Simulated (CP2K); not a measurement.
**GFN2-xTB run of C4H7Ga (SMILES C#C[CH](C)[GaH2])**

Aim: the vertical electron affinity of C4H7Ga at GFN2-xTB, from 2 runs. 

The results are computed with CP2K 2026.2.

3 further runs of the same task are left out: 1 that didn't finish, 2 set aside as unsound or not needed.

## 1. The system as given

C4H7Ga has 12 atoms, charge 0, and is taken as a singlet. SMILES: `C#C[CH](C)[GaH2]`. The shape comes from GFN2-xTB, which is rough for such elements, and wasn't checked as a minimum.

Bond lengths: C1–C2 1.201 Å, C2–C3 1.443 Å, C3–C4 1.537 Å, C3–Ga5 2.069 Å, C1–H6 1.049 Å, C3–H7 1.100 Å, C4–H8 1.090 Å, C4–H9 1.095 Å, C4–H10 1.092 Å, Ga5–H11 1.587 Å, Ga5–H12 1.597 Å. Some angles: C1–C2–C3 178.5°, C2–C3–C4 113.5°, C2–C3–Ga5 106.2°, C4–C3–Ga5 107.2°, C2–C1–H6 178.1°, C2–C3–H7 108.4°, C4–C3–H7 109.4°, Ga5–C3–H7 112.2°, C3–C4–H8 111.4°, C3–C4–H9 109.7°.

## 2. A single-point energy at GFN2-xTB

molecule.inp

```
&GLOBAL
  PROJECT_NAME molecule
  RUN_TYPE ENERGY
  PRINT_LEVEL MEDIUM
&END GLOBAL
&FORCE_EVAL
  METHOD Quickstep
  &DFT
    &QS
      METHOD XTB
      EPS_DEFAULT 1.0E-10
      &XTB
        GFN_TYPE TBLITE
        &TBLITE
          METHOD GFN2
        &END TBLITE
        CHECK_ATOMIC_CHARGES F
      &END XTB
    &END QS
    &POISSON
      PERIODIC NONE
      POISSON_SOLVER ANALYTIC
    &END POISSON
    &SCF
      SCF_GUESS ATOMIC
      EPS_SCF 1.0E-07
      MAX_SCF 150
      ADDED_MOS 8
      &DIAGONALIZATION
        ALGORITHM STANDARD
      &END DIAGONALIZATION
      &MIXING
        METHOD DIRECT_P_MIXING
        ALPHA 0.4
      &END MIXING
      &SMEAR ON
        METHOD FERMI_DIRAC
        ELECTRONIC_TEMPERATURE [K] 300
      &END SMEAR
    &END SCF
    &PRINT
      &MOMENTS
        PERIODIC F
        REFERENCE COM
        MAX_MOMENT 1
      &END MOMENTS
      &MO ON
        ENERGIES T
        OCCUPATION_NUMBERS T
        NDIGITS 6
        &EACH
          QS_SCF 0
        &END EACH
        ADD_LAST NUMERIC
      &END MO
      &HIRSHFELD OFF
      &END HIRSHFELD
    &END PRINT
  &END DFT
  &SUBSYS
    &CELL
      ABC 13.3 15.9 14.1
      PERIODIC NONE
    &END CELL
    &COORD
      C     -1.131960     2.240230     0.014920
      C     -0.373750     1.314100    -0.079770
      C      0.508870     0.179500    -0.205930
      C      0.877350    -0.462380     1.140650
      Ga    -0.529540    -1.240000    -1.296370
      H     -1.769470     3.067800     0.115210
      H      1.424980     0.508310    -0.717440
      H      1.558470     0.170170     1.710130
      H      1.362380    -1.429500     0.968830
      H     -0.018990    -0.633440     1.739910
      H     -1.690810    -0.926460    -2.330850
      H     -0.217530    -2.788330    -1.059290
    &END COORD
    &TOPOLOGY
      &CENTER_COORDINATES
      &END CENTER_COORDINATES
    &END TOPOLOGY
  &END SUBSYS
&END FORCE_EVAL
```

The run is started by

```bash
$ OMP_NUM_THREADS=1 cp2k.psmp molecule.inp > molecule.out
```

Standard output:

```text
CP2K| version string:                                       CP2K version 2026.2
[...]
 GLOBAL| Method name                                                        CP2K
[...]
 GLOBAL| Run type                                                         ENERGY
[...]
                             - Atoms:                                         12
[...]
                             - Spherical basis functions:                     32
[...]
 Number of electrons:                                                         26
[...]
  *** SCF run converged in    15 steps ***
[...]
  Fermi energy:                                                -0.25722204531084
[...]
 TB_DIPOLE| Moment [Debye]          1.04465382       0.25182449       0.85182958
 TB_DIPOLE| Derivative [a.u.]       0.00000000       0.00000000       0.00000000
[...]
 ENERGY| Total FORCE_EVAL ( QS ) energy [hartree]            -13.212223137201347
[...]
```

It took 0.95 s on 1 thread of Intel Xeon 6975P-C (Granite Rapids), shared host; peak memory 0.19 GiB.

## 3. The doublet anion, same level

run.inp

```
&FORCE_EVAL
    METHOD QUICKSTEP
    &DFT
        CHARGE -1
        MULTIPLICITY 2
        SPIN_POLARIZED T
        &QS
            METHOD XTB
            EPS_DEFAULT 1.0E-10
            &XTB
                GFN_TYPE TBLITE
                &TBLITE
                    METHOD GFN2
                &END TBLITE
                CHECK_ATOMIC_CHARGES F
            &END XTB
        &END QS
        ! cluster boundary conditions
        &POISSON
            PERIODIC NONE
            POISSON_SOLVER ANALYTIC
        &END POISSON
        ! SCF settings
        &SCF
            SCF_GUESS ATOMIC
            EPS_SCF 1.0E-07
            MAX_SCF 150
            ADDED_MOS 8
            &DIAGONALIZATION
                ALGORITHM STANDARD
            &END DIAGONALIZATION
            &MIXING
                METHOD DIRECT_P_MIXING
                ALPHA 0.4
            &END MIXING
        &END SCF
        &PRINT
            &MOMENTS
                PERIODIC F
                REFERENCE COM
                MAX_MOMENT 1
            &END MOMENTS
            &MO ON
                ENERGIES T
                OCCUPATION_NUMBERS T
                NDIGITS 6
                &EACH
                    QS_SCF 0
                &END EACH
                ADD_LAST NUMERIC
            &END MO
            &HIRSHFELD OFF
            &END HIRSHFELD
        &END PRINT
    &END DFT
    &SUBSYS
        ! vacuum box
        &CELL
            ABC 13.3 15.9 14.1
            PERIODIC NONE
        &END CELL
        &COORD
            C     -1.131960     2.240230     0.014920
            C     -0.373750     1.314100    -0.079770
            C      0.508870     0.179500    -0.205930
            C      0.877350    -0.462380     1.140650
            Ga    -0.529540    -1.240000    -1.296370
            H     -1.769470     3.067800     0.115210
            H      1.424980     0.508310    -0.717440
            H      1.558470     0.170170     1.710130
            H      1.362380    -1.429500     0.968830
            H     -0.018990    -0.633440     1.739910
            H     -1.690810    -0.926460    -2.330850
            H     -0.217530    -2.788330    -1.059290
        &END COORD
        &TOPOLOGY
            &CENTER_COORDINATES
            &END CENTER_COORDINATES
        &END TOPOLOGY
    &END SUBSYS
&END FORCE_EVAL

&GLOBAL
    PROJECT run
    RUN_TYPE ENERGY
    PRINT_LEVEL MEDIUM
&END GLOBAL
```

The run is started by

```bash
$ OMP_NUM_THREADS=1 cp2k.psmp run.inp > run.out
```

Standard output:

```text
CP2K| version string:                                       CP2K version 2026.2
[...]
 GLOBAL| Method name                                                        CP2K
[...]
 GLOBAL| Run type                                                         ENERGY
[...]
                             - Atoms:                                         12
[...]
                             - Spherical basis functions:                     32
[...]
 Number of electrons:                                                         14
[...]
  *** SCF run converged in    20 steps ***
[...]
  Fermi energy:                                                -0.02407059452413
[...]
 TB_DIPOLE| Moment [Debye]          1.64245108       1.03576516       1.55717960
 TB_DIPOLE| Derivative [a.u.]       0.00000000       0.00000000       0.00000000
[...]
 ENERGY| Total FORCE_EVAL ( QS ) energy [hartree]            -13.339257027960130
[...]
```

Run time: 1.1 s. Hardware: 1 thread of Intel Xeon 6975P-C (Granite Rapids), shared host; peak memory 0.19 GiB.

## 4. Summary of results

At GFN2-xTB:

| quantity | value |
| --- | --- |
| singlet C4H7Ga: total energy | -13.21222 Eh |
| singlet C4H7Ga: dipole moment (from atomic charges alone) | 1.37 D |
| singlet C4H7Ga: HOMO energy | -10.19 eV |
| singlet C4H7Ga: LUMO energy | -6.10 eV |
| singlet C4H7Ga: HOMO–LUMO gap | 4.09 eV |
| doublet anion: total energy | -13.33926 Eh |
| doublet anion: HOMO energy (highest over α and β) | -0.82 eV |
| doublet anion: LUMO energy (lowest over α and β) | -0.49 eV |
| vertical electron affinity (to the doublet anion) | 3.457 eV |

**Reading.** At fixed nuclei the extra electron is bound by 3.46 eV (80 kcal/mol). A minimal valence basis can't be trusted even for the sign of an electron affinity. No empirical shift is applied, and without it xTB methods put this difference several eV too high. The dipole (singlet C4H7Ga) comes from point charges on the atoms alone, without atomic dipoles, so it is partial.
